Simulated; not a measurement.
# MnS6: one candidate of a structure search

Where does this trial cell of MnS6 go when cell and atoms are let free?

Program: an electronic-structure code. Level of theory: DFT PBE, scalar-relativistic, plane waves, PAW. These are calculated values, not measurements.

## 1. The starting structure

It takes space group Pm-3m (No. 221, cubic). Conventional cell: a = 5.288 Å, b = 5.288 Å, c = 5.288 Å, α = 90.00°, β = 90.00°, γ = 90.00°. Mn (site symmetry m-3m) is surrounded by 24 S at 3.89 Å. S (site symmetry 4mm) has 5 S at 2.13 to 2.23 Å as nearest neighbours.

Structure file:

```
CELL_PARAMETERS angstrom
5.28758 0.00000 0.00000
0.00000 5.28758 0.00000
0.00000 0.00000 5.28758
ATOMIC_POSITIONS crystal
Mn 0.50000 0.50000 0.50000
S 0.00000 0.00000 0.29823
S 0.00000 0.00000 0.70177
S 0.29823 0.00000 0.00000
S 0.70177 0.00000 0.00000
S 0.00000 0.29823 0.00000
S 0.00000 0.70177 0.00000
```

A structure generator made this guess: species swapped into a database cell of SmB6 (Pm-3m, No. 221), with Mn on the Sm sites and S on the B sites. Lengths come from tabulated atomic sizes and are only a guess.

## 2. Probe: one point on a coarse mesh

Contents of input.yaml:

```yaml
crystal:
  lattice:
    - [5.28757817, 0.0, 0.0]
    - [0.0, 5.28757817, 0.0]
    - [0.0, 0.0, 5.28757817]
  atoms:
    - { symbol: Mn, position: [0.5, 0.5, 0.5], spin: 4.0 }
    - { symbol: S, position: [0.0, 0.0, 0.29822999] }
    - { symbol: S, position: [0.0, 0.0, 0.70177001] }
    - { symbol: S, position: [0.29822999, 0.0, 0.0] }
    - { symbol: S, position: [0.70177001, 0.0, 0.0] }
    - { symbol: S, position: [0.0, 0.29822999, 0.0] }
    - { symbol: S, position: [0.0, 0.70177001, 0.0] }
basis:
  ecutwfc: 420
kpoints:
  mp_grid: { grid: [4, 4, 4] }
hamiltonian:
  xc: pbe
scf:
  occupations: { method: gaussian, width: 0.1 }
  lower_state_search: "off"
output:
  forces: true
  stress: true
  eigenvalues: true
  populations: true
magnetization:
  spin_polarized: true
```

The run is started by

```console
> dft run input.yaml --threads 1 --pin off --max-ram 2048MiB --backend cpu --events-out ev --progress --plain --runs-dir out
```

The program printed (excerpt; [...] marks lines left out):

```text
Warning: RAYON_NUM_THREADS=1 ignored (pool sized by the plan → 1); use --threads N
[...]
Pseudopotentials: kind: paw
Pseudopotential: Mn, paw, valence charge 15, recommended cutoff 420 eV (normal), Mn.paw
Pseudopotential: S, paw, valence charge 6, recommended cutoff 420 eV (normal), S.paw
Functional definition: PBE
[...]
Crystal: 7 atoms, lattice volume = 147.833 Å³
Basis set: ecut = 420 eV, 2945 PW (Γ), exchange–correlation on 72×72×72 points (8 copies of the dense FFT grid, shifted against one another)
Bands: 35, of which v1, the nominal top of the filled ones, is band 26 counted from 1 (25 counted from 0)
Symmetry: 48 space group operations
Space group: Pm-3m (ITA 221), of the structure as read, at distance tolerance 5.3e-5 Å
Magnetic group: BNS 221.92 (UNI 1594), of the structure as read, at distance tolerance 5.3e-5 Å
k-points: 10 of 64
[...]
Starting moments: Σ|m| = 4 μB on 1 of 7 sites
[...]
SCF iter   1: F=—  HF=-9317.824075 eV  |F-HF|=—  |Δ(HF+E_count)|=         —  Δρ=2.75e-1 (↑6.65e-2 ↓2.75e-1)  dr2=2.59e2  dr2_m=1.55e1  M=0.252 μB ∫|m|=0.421 μB  β_m=0.30  ethr=3.10e-3  ⟨swp⟩=6.7  Hψ=3048  notcnv=0
[...]
spin=Collinear: Kerker preconditioning applied to the charge; magnetization (m = ρ↑ − ρ↓) channel mixes plain (no charge-response kernel on spin).
[...]
SCF iter  15: F=-9297.787802 eV  HF=-9297.787802 eV  |F-HF|=2.95e-9  |Δ(HF+E_count)|=   1.24e-7  Δρ=3.32e-6 (↑1.49e-6 ↓3.32e-6)  dr2=4.61e-8  dr2_m=1.62e-9  M=4.967 μB ∫|m|=5.272 μB  ethr=1.96e-10  ⟨swp⟩=10.0  Hψ=2930  notcnv=0
[...]
SCF converged after 15 iterations
Magnetization: 4.9673 μB (27.9836 up, 23.0164 down)
Absolute magnetization: 5.2717 μB (∫|ρ↑−ρ↓|, with the PAW one-centre terms)
Spin contamination: 0.2442 ħ² per cell (⟨S²⟩ above its minimum at these occupations)
[...]
Free energy (F): -9297.787802 eV
[...]
E sigma→0 (E₀):  -9297.775812 eV
Entropy (-TS):   -0.023981 eV (-3.426 meV/atom)
Fermi energy:    7.297463 eV
[...]
--- Forces (eV/Å), atoms counted from 1 ---
  atom   1  Mn     0.00000000    -0.00000000    -0.00000000
  atom   2  S     -0.00000000     0.00000000     5.41318904
  atom   3  S     -0.00000000     0.00000000    -5.41318904
  atom   4  S      5.41318904    -0.00000000     0.00000000
  atom   5  S     -5.41318904     0.00000000     0.00000000
  atom   6  S      0.00000000     5.41318904     0.00000000
  atom   7  S     -0.00000000    -5.41318904     0.00000000
[...]
--- Stress (GPa, compression-positive) ---
       24.800183       0.000000       0.000000
        0.000000      24.800183       0.000000
        0.000000       0.000000      24.800183
  P = ⅓ Tr σ = 24.8002 GPa (248.002 kbar)
--- Band table (eV; the first three rows and the last of 20) ---
[...]
--- Löwdin populations: 7 sites ---
  site symbol       q [e]    m [muB]
     0     Mn     14.6378     5.1310
     1      S      5.8728    -0.0203
     2      S      5.8728    -0.0203
     3      S      5.8728    -0.0203
     4      S      5.8728    -0.0203
     5      S      5.8728    -0.0203
     6      S      5.8728    -0.0203
  spilling = 0.022065 (of n_electrons = 51.000000)
```

Wall time 13 s (1 thread of Arm Neoverse V1, shared host); peak memory 0.41 GiB.

By site:

```tsv
atom	moment in the atom's sphere (μB)	Löwdin electrons
Mn1	5.03	14.64
S2	-0.01	5.87
S3	-0.01	5.87
S4	-0.01	5.87
S5	-0.01	5.87
S6	-0.01	5.87
S7	-0.01	5.87
```

The Löwdin counts miss 1.12 of the 51 electrons, which the atomic orbitals do not span, so they are no charges.

The probe gives pressure 24.8 GPa, largest force 5.41 eV/Å, gap on this mesh none (metal). A cheap, loose relaxation comes first.

## 3. Coarse relaxation

input.yaml, as its differences from that of step 2:

```diff
@@ -29 +29,6 @@
   spin_polarized: true
+relax:
+  adjacent_minimum: "off"
+  f_tol: 0.04
+  max_steps: 70
+  cell: { stress_tol: 0.4 }
```

The run is started by

```console
> dft run input.yaml --threads 1 --pin off --max-ram 2048MiB --backend cpu --events-out ev --progress --plain --runs-dir out
```

The program printed:

```text
Warning: RAYON_NUM_THREADS=1 ignored (pool sized by the plan → 1); use --threads N
Engine: dft, aarch64-unknown-linux-gnu
[... 4 set-up lines as earlier in the session ...]
  parameter kappa = 0.804
  parameter beta = 0.06672455060314922
  exchange = pbe_x(kappa = kappa, mu = beta*pi^2/3)
  correlation = pbe_c(beta = beta)
Crystal: 7 atoms, lattice volume = 147.833 Å³
Basis set: ecut = 420 eV, 2945 PW (Γ), exchange–correlation on 72×72×72 points (8 copies of the dense FFT grid, shifted against one another)
Bands: 35, of which v1, the nominal top of the filled ones, is band 26 counted from 1 (25 counted from 0)
[... 2 set-up lines as earlier in the session ...]
Magnetic group: BNS 221.92 (UNI 1594), of the structure as read, at distance tolerance 5.3e-5 Å
k-points: 10 of 64
Non-local potential: Mn, projectors of the file, l = 0: 3, l = 1: 2, l = 2: 3, l = 3: 1
Non-local potential: S, projectors of the file, l = 0: 2, l = 1: 2, l = 2: 2
PAW form: soft (Blöchl's): semilocal exchange-correlation on the pseudo side does not see the compensation charge
PAW one-centre angular grid: Mn, 590 points (default); XC on 64 Gauss nodes
PAW one-centre angular grid: S, 110 points (default); XC on 64 Gauss nodes
Starting moments: Σ|m| = 4 μB on 1 of 7 sites
Initial wavefunctions: pseudopotential atomic-orbital guess
Functional: x = pbe(κ = 0.804, μ = 0.2195149727645171), c = pbe(β = 0.06672455060314922)
SCF iter   1: F=—  HF=-9317.824075 eV  |F-HF|=—  |Δ(HF+E_count)|=         —  Δρ=2.75e-1 (↑6.65e-2 ↓2.75e-1)  dr2=2.59e2  dr2_m=1.55e1  M=0.252 μB ∫|m|=0.421 μB  β_m=0.30  ethr=3.10e-3  ⟨swp⟩=6.7  Hψ=3048  notcnv=0
preconditioner: auto → Kerker (q_TF=auto, 2.285 Å⁻¹)  [metal: Δε(μ)=0.068 eV  Ē_g=9.416 eV  σ=0.100 eV  W_gap=0.37  n_scr=26 (ndim 8)  ℏωp=20.0 eV  f_vac=0.018  D(μ)=3.77/eV (n_scr^D=26)]
spin=Collinear: Kerker preconditioning applied to the charge; magnetization (m = ρ↑ − ρ↓) channel mixes plain (no charge-response kernel on spin).
SCF iter   2: F=—  HF=-9309.477247 eV  |F-HF|=—  |Δ(HF+E_count)|=    8.35e0  Δρ=2.85e-1 (↑2.85e-1 ↓7.90e-2)  dr2=2.56e2  dr2_m=1.50e1  M=0.497 μB ∫|m|=0.503 μB  β_m=0.30  ethr=3.10e-3  ⟨swp⟩=5.7  Hψ=2300  notcnv=0  defer=66
SCF iter   3: F=—  HF=-9297.877458 eV  |F-HF|=—  |Δ(HF+E_count)|=    1.16e1  Δρ=2.19e-2 (↑2.12e-2 ↓2.19e-2)  dr2=1.87e0  dr2_m=4.04e-1  M=4.412 μB ∫|m|=4.609 μB  β_m=0.30  ethr=3.10e-3  ⟨swp⟩=3.6  Hψ=1727  notcnv=0  defer=50
Mixer restart at iter 3: flushing history
spin-set hold released at iteration 3 (the charge has settled, or the pull on large starting moments outlasts its swing): the magnetisation degrees of freedom join the quasi-Newton model from the next iteration; the mixer history was flushed
SCF iter   4: F=—  HF=-9297.698365 eV  |F-HF|=—  |Δ(HF+E_count)|=   1.79e-1  Δρ=3.02e-2 (↑1.70e-2 ↓3.02e-2)  dr2=5.35e-1  dr2_m=6.23e-1  M=4.813 μB ∫|m|=4.984 μB  β_m=0.65  ethr=3.10e-3  ⟨swp⟩=2.4  Hψ=942  notcnv=0  defer=34
SCF iter   5: F=—  HF=-9297.822944 eV  |F-HF|=—  |Δ(HF+E_count)|=   1.25e-1  Δρ=1.96e-2 (↑1.49e-2 ↓1.96e-2)  dr2=2.86e0  dr2_m=1.38e-2  M=4.328 μB ∫|m|=4.633 μB  β_m=0.56  ethr=1.05e-3  ⟨swp⟩=2.6  Hψ=1403  notcnv=0  defer=32
SCF iter   6: F=—  HF=-9297.857555 eV  |F-HF|=—  |Δ(HF+E_count)|=   3.46e-2  Δρ=1.66e-2 (↑2.65e-3 ↓1.66e-2)  dr2=6.01e-1  dr2_m=8.86e-2  M=5.156 μB ∫|m|=5.348 μB  β_m=0.58  ethr=1.05e-3  ⟨swp⟩=2.5  Hψ=1057  notcnv=0  defer=33
SCF iter   7: F=—  HF=-9297.837052 eV  |F-HF|=—  |Δ(HF+E_count)|=   2.05e-2  Δρ=1.37e-2 (↑1.67e-3 ↓1.37e-2)  dr2=4.19e-1  dr2_m=6.38e-2  M=5.143 μB ∫|m|=5.355 μB  β_m=0.79  ethr=1.05e-3  ⟨swp⟩=1.6  Hψ=890  notcnv=0  defer=34
SCF iter   8: F=—  HF=-9297.811006 eV  |F-HF|=—  |Δ(HF+E_count)|=   2.60e-2  Δρ=9.67e-3 (↑1.01e-3 ↓9.67e-3)  dr2=2.15e-1  dr2_m=3.37e-2  M=5.107 μB ∫|m|=5.348 μB  β_m=0.86  ethr=8.21e-4  ⟨swp⟩=1.5  Hψ=725  notcnv=0  defer=34
SCF iter   9: F=—  HF=-9297.796389 eV  |F-HF|=—  |Δ(HF+E_count)|=   1.46e-2  Δρ=6.24e-3 (↑5.67e-4 ↓6.24e-3)  dr2=9.07e-2  dr2_m=1.35e-2  M=5.061 μB ∫|m|=5.325 μB  β_m=0.62  ethr=4.22e-4  ⟨swp⟩=1.7  Hψ=801  notcnv=0  defer=32
SCF iter  10: F=—  HF=-9297.787861 eV  |F-HF|=—  |Δ(HF+E_count)|=   8.53e-3  Δρ=6.23e-4 (↑6.36e-5 ↓6.23e-4)  dr2=7.58e-4  dr2_m=1.42e-4  M=4.975 μB ∫|m|=5.277 μB  β_m=0.81  ethr=1.78e-4  ⟨swp⟩=2.0  Hψ=793  notcnv=0  defer=32
SCF iter  11: F=—  HF=-9297.787800 eV  |F-HF|=—  |Δ(HF+E_count)|=   6.15e-5  Δρ=2.19e-4 (↑5.97e-5 ↓2.19e-4)  dr2=1.63e-4  dr2_m=1.74e-5  M=4.964 μB ∫|m|=5.269 μB  β_m=0.90  ethr=1.49e-6  ⟨swp⟩=1.9  Hψ=860  notcnv=0  defer=32
SCF iter  12: F=—  HF=-9297.787802 eV  |F-HF|=—  |Δ(HF+E_count)|=   1.87e-6  Δρ=1.30e-4 (↑2.39e-5 ↓1.30e-4)  dr2=3.51e-5  dr2_m=7.22e-6  M=4.969 μB ∫|m|=5.273 μB  β_m=0.95  ethr=3.21e-7  ⟨swp⟩=1.9  Hψ=766  notcnv=0  defer=32
SCF iter  13: F=—  HF=-9297.787802 eV  |F-HF|=—  |Δ(HF+E_count)|=   2.91e-7  Δρ=4.46e-5 (↑6.97e-6 ↓4.46e-5)  dr2=4.98e-6  dr2_m=5.84e-7  M=4.968 μB ∫|m|=5.272 μB  β_m=0.69  ethr=6.89e-8  ⟨swp⟩=1.3  Hψ=691  notcnv=0  defer=33
SCF iter  14: F=—  HF=-9297.787802 eV  |F-HF|=—  |Δ(HF+E_count)|=   6.97e-8  Δρ=7.49e-6 (↑3.45e-6 ↓7.49e-6)  dr2=2.26e-7  dr2_m=2.65e-8  M=4.967 μB ∫|m|=5.272 μB  β_m=0.85  ethr=9.77e-9  ⟨swp⟩=1.8  Hψ=723  notcnv=0  defer=33
SCF iter  15: F=-9297.787802 eV  HF=-9297.787802 eV  |F-HF|=2.95e-9  |Δ(HF+E_count)|=   1.24e-7  Δρ=3.32e-6 (↑1.49e-6 ↓3.32e-6)  dr2=4.61e-8  dr2_m=1.62e-9  M=4.967 μB ∫|m|=5.272 μB  ethr=1.96e-10  ⟨swp⟩=10.0  Hψ=2930  notcnv=0
SCF 1 converged in 15 iterations: F = -9297.787802 eV  dr2 = 4.61e-8
relax step   1: F+E_penalty+E_count = -9297.78780216 eV  Δ(F+E_penalty+E_count) = +0.000e0 eV  max|allowed force component| = 5.413e0 eV/Å  Δτ_max = 0.0000 Å  P = +24.800 GPa  Ω = 147.833 Å³  (15 SCF iters, dr2 threshold 1.00e-7 eV, accepted)
[... from here on, the SCF cycles and remarks between the steps are left out ...]
relax step   2: F+E_penalty+E_count = -9300.74064640 eV  Δ(F+E_penalty+E_count) = -2.953e0 eV  max|allowed force component| = 3.661e0 eV/Å  Δτ_max = 0.0283 Å  P = +13.395 GPa  Ω = 166.551 Å³  energy of the carried Pulay correction = -2.382e-3 eV  (11 SCF iters, dr2 threshold 7.00e-7 eV, accepted)
relax step   3: F+E_penalty+E_count = -9303.39244607 eV  Δ(F+E_penalty+E_count) = -2.652e0 eV  max|allowed force component| = 2.052e0 eV/Å  Δτ_max = 0.0787 Å  P = +4.312 GPa  Ω = 191.732 Å³  energy of the carried Pulay correction = -5.176e-3 eV  (15 SCF iters, dr2 threshold 7.00e-7 eV, accepted)
relax step   4: F+E_penalty+E_count = -9304.52195099 eV  Δ(F+E_penalty+E_count) = -1.130e0 eV  max|allowed force component| = 4.534e-1 eV/Å  Δτ_max = 0.0893 Å  P = +2.594 GPa  Ω = 211.111 Å³  energy of the carried Pulay correction = -7.063e-3 eV  (21 SCF iters, dr2 threshold 7.00e-7 eV, accepted)
relax step   5: F+E_penalty+E_count = -9304.70563942 eV  Δ(F+E_penalty+E_count) = -1.837e-1 eV  max|allowed force component| = 8.220e-1 eV/Å  Δτ_max = 0.0438 Å  P = +2.014 GPa  Ω = 227.363 Å³  energy of the carried Pulay correction = -8.501e-3 eV  (19 SCF iters, dr2 threshold 7.00e-7 eV, accepted)
relax step   6: F+E_penalty+E_count = -9304.76136972 eV  Δ(F+E_penalty+E_count) = -5.573e-2 eV  max|allowed force component| = 3.160e-1 eV/Å  Δτ_max = 0.0061 Å  P = -0.866 GPa  Ω = 241.881 Å³  energy of the carried Pulay correction = -9.687e-3 eV  (26 SCF iters, dr2 threshold 7.00e-7 eV, accepted)
relax step   7: F+E_penalty+E_count = -9304.77668874 eV  Δ(F+E_penalty+E_count) = -1.532e-2 eV  max|allowed force component| = 2.072e-2 eV/Å  Δτ_max = 0.0009 Å  P = -0.027 GPa  Ω = 236.970 Å³  energy of the carried Pulay correction = -9.295e-3 eV  (13 SCF iters, dr2 threshold 7.00e-7 eV, accepted)
relax step   8: F+E_penalty+E_count = -9304.93179488 eV  Δ(F+E_penalty+E_count) = -1.551e-1 eV  max|allowed force component| = 2.737e-2 eV/Å  Δτ_max = 0.0000 Å  P = +0.932 GPa  Ω = 236.970 Å³  stress off target by 9.32e-1 GPa  SCF on the basis re-selected at this cell (its energy is not comparable with the rows above)  (14 SCF iters)
relax step   9: F+E_penalty+E_count = -9304.96935530 eV  Δ(F+E_penalty+E_count) = -3.756e-2 eV  max|allowed force component| = 1.586e-2 eV/Å  Δτ_max = 0.0101 Å  P = +0.365 GPa  Ω = 246.199 Å³  energy of the carried Pulay correction = -6.376e-4 eV  (20 SCF iters, dr2 threshold 7.00e-7 eV, accepted)
relax step  10: F+E_penalty+E_count = -9304.96989291 eV  Δ(F+E_penalty+E_count) = -5.376e-4 eV  max|allowed force component| = 1.601e-2 eV/Å  Δτ_max = 0.0000 Å  P = +0.361 GPa  Ω = 246.199 Å³  stress off target by 3.61e-1 GPa  SCF on the basis re-selected at this cell (its energy is not comparable with the rows above)  (6 SCF iters)
basis re-selected at this cell: Δ(F+E_penalty+E_count) = -5.376e-4 eV, ΔP = -0.004 GPa vs the last step (what re-selecting the basis moved, of the pressure what is left beyond the Pulay correction that the steps carried, after the strain that the cell walked since its last selection, with what the two solves' SCF thresholds leave and, on support functions, any second-order correction that the steps lacked; it is no measure of the basis error at this ecutwfc). This SCF's stress stands 3.61e-1 GPa from its target on what of the cell is left free (relax.cell.stress_tol is 4.00e-1 GPa) and its largest allowed force component is 1.60e-2 eV/Å (relax.f_tol is 4.00e-2 eV/Å): within both
SCF converged after 6 iterations
Magnetization: 3.8643 μB (27.4322 up, 23.5678 down)
Absolute magnetization: 7.3785 μB (∫|ρ↑−ρ↓|, with the PAW one-centre terms)
Spin contamination: 1.8214 ħ² per cell (⟨S²⟩ above its minimum at these occupations)
Per-site moments (μB) at R_I (Å): [(5.490350582616414, 1.8717724456212357), (-0.13444528415449733, 0.8037784469852596), (-0.13444528415449744, 0.8037784469852596), (-0.13444528415449725, 0.8037784469852596), (-0.13444528415449727, 0.8037784469852596), (-0.13444528415449755, 0.8037784469852596), (-0.13444528415449758, 0.8037784469852596)]
Free energy (F): -9304.969893 eV
Harris-Foulkes:  -9304.969893 eV  (|F-HF|=8.37e-11)
Internal energy: -9304.913922 eV  (E = F + TS)
E sigma→0 (E₀):  -9304.941907 eV
Entropy (-TS):   -0.055971 eV (-7.996 meV/atom)
Fermi energy:    2.271049 eV
--- Per-component energies (eV) ---
  E_band       = -602.239175
  E_kinetic    = 924.931288
  E_local      = -4359.728171  (includes V_loc(G=0)·N_el)
  E_nonlocal   = 430.835783
  E_hartree    = 1697.724164
  E_xc         = -682.720252
  E_vxc        = -651.406519  (∫ρ·V_xc dr)
  E_paw        = -4910.280234  (= ΣΔE_a)
  E_vpaw       = -342.321020  (= ΣTr[D̂ρ^β])
  E_aug_tail   = -0.000000  (compensation charges beyond the density's cutoff)
  E_ewald      = -2405.676499
  E_smearing   = -0.055971  (= −TS)
  E_closure    = -0.000000  (closes the sum)
  Σ components = -9304.969893   (vs F -9304.969893, Δ=0.00e0)
--- Forces (eV/Å), atoms counted from 1 ---
  atom   1  Mn     0.00000000    -0.00000000     0.00000000
  atom   2  S      0.00000000     0.00000000     0.01601261
  atom   3  S     -0.00000000    -0.00000000    -0.01601261
  atom   4  S      0.01601261     0.00000000     0.00000000
  atom   5  S     -0.01601261    -0.00000000    -0.00000000
  atom   6  S     -0.00000000     0.01601261    -0.00000000
  atom   7  S      0.00000000    -0.01601261     0.00000000
  max |Σ_I F_I| component: 3.24e-17 eV/Å
--- Stress (GPa, compression-positive) ---
        0.361488       0.000000       0.000000
        0.000000       0.361488      -0.000000
        0.000000      -0.000000       0.361488
  P = ⅓ Tr σ = 0.3615 GPa (3.615 kbar)
--- Band table (eV; the first three rows and the last of 20) ---
  k-point 0 ↑: bands = ["-80.9042", "-49.6681", "-49.6681", "-49.6681", "-13.5409", "-12.9123", "-12.9123", "-8.1281", "-8.1281", "-8.1281", "-4.8769", "-2.0165", "-2.0165", "-1.9284", "-1.9284", "-1.9284", "-1.4302", "-1.4302", "-1.4302", "-1.0894", "-1.0894", "-1.0894", "-0.9357", "-0.9357", "0.1585", "0.4513", "0.4513", "0.4513", "3.9994", "3.9994", "3.9994", "5.2311", "5.2311", "5.2311", "6.1692"]
[... 3 lines left out ...]
--- Relaxed structure (8 steps of the walk, 8 accepted, 2 SCFs on fresh bases) ---
  F+E_penalty+E_count = -9304.96989291 eV   max|allowed force component| = 1.601e-2 eV/Å   (the final SCF, on the basis selected at the relaxed cell)
  cell:  # Å, volume = 246.1989 Å³
    - [6.2675149911499135, 6.580260643323055e-34, 4.108650548026103e-33]
    - [1.6209910365259234e-33, 6.2675149911499135, 0.0]
    - [3.0172902462066697e-33, -5.135813185032629e-34, 6.2675149911499135]
  atoms:
    - { symbol: Mn, position: [0.5, 0.5, 0.5] }
    - { symbol: S, position: [-3.515091854782806e-19, 1.4265414443993543e-18, 0.344551324278855] }
    - { symbol: S, position: [-3.515091854782815e-19, 1.4265414443993543e-18, 0.6554486757211451] }
    - { symbol: S, position: [0.344551324278855, 1.4265414443993559e-18, 1.6843148470834267e-18] }
    - { symbol: S, position: [0.6554486757211452, 1.4265414443993545e-18, 1.6843148470834269e-18] }
    - { symbol: S, position: [-3.5150918547828105e-19, 0.344551324278855, 1.6843148470834269e-18] }
    - { symbol: S, position: [-3.5150918547828033e-19, 0.6554486757211452, 1.684314847083427e-18] }
--- Löwdin populations: 7 sites ---
  site symbol       q [e]    m [muB]
     0     Mn     14.3382     5.6482
     1      S      6.0357    -0.2945
     2      S      6.0357    -0.2945
     3      S      6.0357    -0.2945
     4      S      6.0357    -0.2945
     5      S      6.0357    -0.2945
     6      S      6.0357    -0.2945
  spilling = 0.008775 (of n_electrons = 51.000000)
```

Run time: 2.3 min. Hardware: 1 thread of Arm Neoverse V1, shared host; peak memory 0.55 GiB.

The steps of the relaxation:

```csv
step,energy from step 1 (eV/cell),largest force component (eV/Å),pressure (GPa),volume (Å³)
1,0.0000,5.4132,24.80,147.83
2,-2.9528,3.6613,13.40,166.55
3,-5.6046,2.0517,4.31,191.73
4,-6.7341,0.4534,2.59,211.11
5,-6.9178,0.8220,2.01,227.36
6,-6.9736,0.3160,-0.87,241.88
7,-6.9889,0.0207,-0.03,236.97
8,-7.1440,0.0274,0.93,236.97
9,-7.1816,0.0159,0.37,246.20
10,-7.1821,0.0160,0.36,246.20
```

Step 1 is the start. Steps 8, 10 each repeat the geometry before them on a plane-wave basis chosen anew, so the energy can jump there without any move.

|  | before | after | change |
| --- | --- | --- | --- |
| a (Å) | 5.288 | 6.268 | +18.5 % |
| b (Å) | 5.288 | 6.268 | +18.5 % |
| c (Å) | 5.288 | 6.268 | +18.5 % |
| volume (Å³/atom) | 21.12 | 35.17 | +66.5 % |
| shortest distance (Å) | 2.134 | 1.949 | -8.7 % |
| space group (0.01 Å) | Pm-3m | Pm-3m | same |

The end holds layers, chains or molecules that no bond joins, and this functional has no dispersion term, so the space between them comes out too large.

The run keeps the 48 symmetry operations of the start, so it could not have lowered the symmetry.

Site by site:

```tsv
atom	moment in the atom's sphere (μB)	Löwdin electrons
Mn1	5.49	14.34
S2	-0.13	6.04
S3	-0.13	6.04
S4	-0.13	6.04
S5	-0.13	6.04
S6	-0.13	6.04
S7	-0.13	6.04
```

The Löwdin counts miss 0.45 of the 51 electrons, which the atomic orbitals do not span, so they are no charges.

(Part 1 of 2 ends here.)
